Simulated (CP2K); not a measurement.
# SiAsNH6 (SMILES N[AsH][SiH3]) at PBE/DZVP-MOLOPT-SR-GTH (core potential)

Aim: the energy change on altering one bond length of SiAsNH6 at PBE/DZVP-MOLOPT-SR-GTH (core potential), from 2 runs. 

The calculation is run with CP2K 2026.2.

1 further run of the same task is left out (set aside as unsound or not needed).

**1. The structure to begin with**

SiAsNH6 has 9 atoms, charge 0, and is taken as a singlet. SMILES: `N[AsH][SiH3]`. The coordinates come from a PBE0-D4/def2-TZVP relaxation. This is one conformer, not always the lowest.

Bond lengths: N1–As2 1.864 Å, As2–Si3 2.365 Å, N1–H4 1.011 Å, N1–H5 1.011 Å, As2–H6 1.537 Å, Si3–H7 1.488 Å, Si3–H8 1.485 Å, Si3–H9 1.489 Å. Some angles: N1–As2–Si3 95.0°, N1–As2–H6 101.5°, Si3–As2–H6 91.9°, As2–N1–H4 110.5°, As2–N1–H5 114.1°, As2–Si3–H7 108.9°, As2–Si3–H8 109.3°, As2–Si3–H9 111.1°, H4–N1–H5 108.7°, H7–Si3–H8 109.3°.

**2. A single-point energy at PBE/DZVP-MOLOPT-SR-GTH (core potential)**

File molecule.inp:

```
&GLOBAL
  PROJECT_NAME molecule
  RUN_TYPE ENERGY
  PRINT_LEVEL MEDIUM
&END

&FORCE_EVAL
  METHOD Quickstep
  &DFT
    BASIS_SET_FILE_NAME BASIS_MOLOPT
    POTENTIAL_FILE_NAME GTH_POTENTIALS
    &QS
      METHOD GPW
      EPS_DEFAULT 1.0E-10
    &END
    &MGRID
      CUTOFF 400
      REL_CUTOFF 50
      NGRIDS 4
    &END
    &POISSON
      PERIODIC NONE
      POISSON_SOLVER MULTIPOLE
    &END
    &SCF
      SCF_GUESS ATOMIC
      EPS_SCF 1.0E-06
      MAX_SCF 150
      ADDED_MOS 10
      &DIAGONALIZATION
        ALGORITHM STANDARD
      &END
      &MIXING
        METHOD BROYDEN_MIXING
        ALPHA 0.3
        NBUFFER 8
      &END
    &END
    &XC
      &XC_FUNCTIONAL PBE
      &END
    &END
    &PRINT
      &MOMENTS
        PERIODIC F
        REFERENCE COM
        MAX_MOMENT 1
      &END
      &MO ON
        ENERGIES T
        OCCUPATION_NUMBERS T
        NDIGITS 6
        &EACH
          QS_SCF 0
        &END
        ADD_LAST NUMERIC
      &END
      &HIRSHFELD OFF
      &END
    &END
  &END
  &SUBSYS
    &CELL
      ABC 10.4 11 10.8
      PERIODIC NONE
    &END
    &COORD
      UNIT bohr
      N     -2.0807774     1.3587131    -2.1648702
      As     1.3891377     0.8278890    -1.8687502
      Si     1.0531444    -2.0119914     1.5658271
      H     -2.4636359     2.4403923    -3.6930918
      H     -2.8823993     2.1624136    -0.6279560
      H      2.1620357     3.0095778    -0.1130056
      H      3.5706375    -2.2563330     2.7928262
      H      0.2341371    -4.5226815     0.6173735
      H     -0.8148499    -1.0954742     3.4593326
    &END
    &TOPOLOGY
      &CENTER_COORDINATES
      &END
    &END
    &KIND N
      BASIS_SET DZVP-MOLOPT-SR-GTH-q5
      POTENTIAL GTH-PBE-q5
    &END
    &KIND As
      BASIS_SET DZVP-MOLOPT-SR-GTH-q5
      POTENTIAL GTH-PBE-q5
    &END
    &KIND Si
      BASIS_SET DZVP-MOLOPT-SR-GTH-q4
      POTENTIAL GTH-PBE-q4
    &END
    &KIND H
      BASIS_SET DZVP-MOLOPT-SR-GTH-q1
      POTENTIAL GTH-PBE-q1
    &END
  &END
&END
```

On the command line:

```bash
OMP_NUM_THREADS=1 cp2k.psmp -i molecule.inp > molecule.out 2>&1
```

The log of the run:

```text
CP2K| version string:                                       CP2K version 2026.2
[...]
 GLOBAL| Method name                                                        CP2K
[...]
 GLOBAL| Run type                                                         ENERGY
[...]
 DFT| Spin restricted Kohn-Sham (RKS) calculation                            RKS
 DFT| Multiplicity                                                             1
[...]
 DFT| Charge                                                                   0
[...]
 FUNCTIONAL| PBE:
 QS| Method:                                                                 GPW
[...]
 QS| Density cutoff [a.u.]:                                                200.0
[...]
 QS| Relative density cutoff [a.u.]:                                        25.0
[...]
                             - Atoms:                                          9
[...]
                             - Spherical basis functions:                     69
[...]
 Number of electrons:                                                         20
[...]
     1 NoMix/Diag. 0.30E+00    1.6     1.14814772       -22.9086486599 -2.29E+01
[...]
    18 Broy./Diag. 0.30E+00    2.0     0.00000047       -23.6824440844  1.16E-06
  *** SCF run converged in    18 steps ***
[...]
  Overlap energy of the core charge distribution:               0.00000055752973
  Self energy of the core charge distribution:                -57.13370462561613
  Core Hamiltonian energy:                                     15.57096365013000
  Hartree energy:                                              25.30527715251798
  Exchange-correlation energy:                                 -7.42498081895345
  Total energy:                                               -23.68244408439188
[...]
                     Mulliken Population Analysis
 #  Atom  Element  Kind  Atomic population                           Net charge
       1     N        1          5.190563                             -0.190563
       2     As       2          5.195526                             -0.195526
       3     Si       3          4.094059                             -0.094059
       4     H        4          0.900738                              0.099262
       5     H        4          0.892358                              0.107642
       6     H        4          0.892227                              0.107773
       7     H        4          0.945547                              0.054453
       8     H        4          0.942494                              0.057506
       9     H        4          0.946488                              0.053512
 # Total charge                             20.000000                 -0.000000
[...]
  Dipole moment [Debye]
    X= -0.1316111E+00 Y=  0.1323611E+01 Z=  0.3099411E+00  Total=      1.3657713
 ENERGY| Total FORCE_EVAL ( QS ) energy [hartree]            -23.682444084391875
[...]
```

It took 36 s on 1 thread of Arm Neoverse V1, shared host; peak memory 1.6 GiB.

**3. The distorted shape**

File molecule.inp:

```
&GLOBAL
    PROJECT molecule
    RUN_TYPE ENERGY
    PRINT_LEVEL MEDIUM
&END GLOBAL

&FORCE_EVAL
    METHOD QS
    &DFT
        BASIS_SET_FILE_NAME BASIS_MOLOPT
        POTENTIAL_FILE_NAME GTH_POTENTIALS
        &QS
            METHOD GPW
            EPS_DEFAULT 1.0E-10
        &END QS
        &MGRID
            CUTOFF 400
            REL_CUTOFF 50
            NGRIDS 4
        &END MGRID
        &POISSON
            PERIODIC NONE
            POISSON_SOLVER MULTIPOLE
        &END POISSON
        &SCF
            SCF_GUESS ATOMIC
            EPS_SCF 1.0E-06
            MAX_SCF 80
            ADDED_MOS 10
            &DIAGONALIZATION
                ALGORITHM STANDARD
            &END DIAGONALIZATION
            &MIXING
                METHOD PULAY_MIXING
                ALPHA 0.4
                NBUFFER 4
            &END MIXING
        &END SCF
        &XC
            &XC_FUNCTIONAL PBE
            &END XC_FUNCTIONAL
        &END XC
        &PRINT
            &MOMENTS
                PERIODIC F
                REFERENCE COM
                MAX_MOMENT 1
            &END MOMENTS
            &MO ON
                ENERGIES T
                OCCUPATION_NUMBERS T
                NDIGITS 6
                &EACH
                    QS_SCF 0
                &END EACH
                ADD_LAST NUMERIC
            &END MO
            &HIRSHFELD OFF
            &END HIRSHFELD
        &END PRINT
    &END DFT
    &SUBSYS
        &CELL
            ABC 10.9 11 10.8
            PERIODIC NONE
        &END CELL
        &COORD
            N      4.421325     6.588315     4.316250
            As     6.257525     6.307415     4.472950
            Si     6.079725     4.804615     6.290450
            H      4.218725     7.160715     3.507550
            H      3.488075     7.523985     6.105529
            H      6.666525     7.461915     5.402050
            H      7.411925     4.675315     6.939750
            H      5.646325     3.476015     5.788550
            H      5.091225     5.289615     7.292450
        &END COORD
        &KIND N
            BASIS_SET DZVP-MOLOPT-SR-GTH-q5
            POTENTIAL GTH-PBE-q5
        &END KIND
        &KIND As
            BASIS_SET DZVP-MOLOPT-SR-GTH-q5
            POTENTIAL GTH-PBE-q5
        &END KIND
        &KIND Si
            BASIS_SET DZVP-MOLOPT-SR-GTH-q4
            POTENTIAL GTH-PBE-q4
        &END KIND
        &KIND H
            BASIS_SET DZVP-MOLOPT-SR-GTH-q1
            POTENTIAL GTH-PBE-q1
        &END KIND
    &END SUBSYS
&END FORCE_EVAL
```

On the command line:

```bash
OMP_NUM_THREADS=1 cp2k.psmp molecule.inp > molecule.out
```

The log of the run (excerpt; [...] marks lines left out):

```text
CP2K| version string:                                       CP2K version 2026.2
[...]
 GLOBAL| Method name                                                        CP2K
[...]
 GLOBAL| Run type                                                         ENERGY
[...]
 DFT| Spin restricted Kohn-Sham (RKS) calculation                            RKS
 DFT| Multiplicity                                                             1
[...]
 DFT| Charge                                                                   0
[...]
 FUNCTIONAL| PBE:
 QS| Method:                                                                 GPW
[...]
 QS| Density cutoff [a.u.]:                                                200.0
[...]
 QS| Relative density cutoff [a.u.]:                                        25.0
[...]
                             - Atoms:                                          9
[...]
                             - Spherical basis functions:                     69
[...]
 Number of electrons:                                                         20
[...]
     1 NoMix/Diag. 0.40E+00    1.8     1.14694532       -22.7519938509 -2.28E+01
[...]
    22 Pulay/Diag. 0.40E+00    2.1     0.00000059       -23.4951958166  5.94E-06
  *** SCF run converged in    22 steps ***
[...]
  Overlap energy of the core charge distribution:               0.00000045999205
  Self energy of the core charge distribution:                -57.13370462561613
  Core Hamiltonian energy:                                     15.21156383156985
  Hartree energy:                                              25.67398423151933
  Exchange-correlation energy:                                 -7.24703971407040
  Total energy:                                               -23.49519581660530
[...]
                     Mulliken Population Analysis
 #  Atom  Element  Kind  Atomic population                           Net charge
       1     N        1          5.376440                             -0.376440
       2     As       2          5.143338                             -0.143338
       3     Si       3          4.081745                             -0.081745
       4     H        4          0.901752                              0.098248
[...]
  Dipole moment [Debye]
    X=  0.2164097E+00 Y=  0.1393224E+01 Z=  0.7357023E+00  Total=      1.5903345
 ENERGY| Total FORCE_EVAL ( QS ) energy [hartree]            -23.495195816605300
[...]
```

It took 46 s on 1 thread of Arm Neoverse V1, shared host; peak memory 1.4 GiB.

**4. Results**

At PBE/DZVP-MOLOPT-SR-GTH (core potential):

| quantity | value |
| --- | --- |
| first shape: total energy | -23.68244 Eh |
| first shape: dipole moment | 1.37 D |
| first shape: HOMO energy | -5.77 eV |
| first shape: LUMO energy | -0.79 eV |
| first shape: HOMO–LUMO gap | 4.99 eV |
| distorted shape: total energy | -23.49520 Eh |
| distorted shape: dipole moment | 1.59 D |
| distorted shape: HOMO energy | -5.46 eV |
| distorted shape: LUMO energy | -3.85 eV |
| distorted shape: HOMO–LUMO gap | 1.61 eV |
| energy change with the N1–H5 bond stretched from 1.011 to 2.224 Å | 5.095 eV |

One bond (distorted shape) is far stretched, which a spin-restricted single reference describes badly; a broken-symmetry solution may lie lower. With the N1–H5 bond stretched from 1.011 to 2.224 Å the energy rises by 5.10 eV (492 kJ/mol). The first shape isn't relaxed at this level, so the change isn't measured from a minimum. A restricted reference can't describe the breaking bond well at this length.
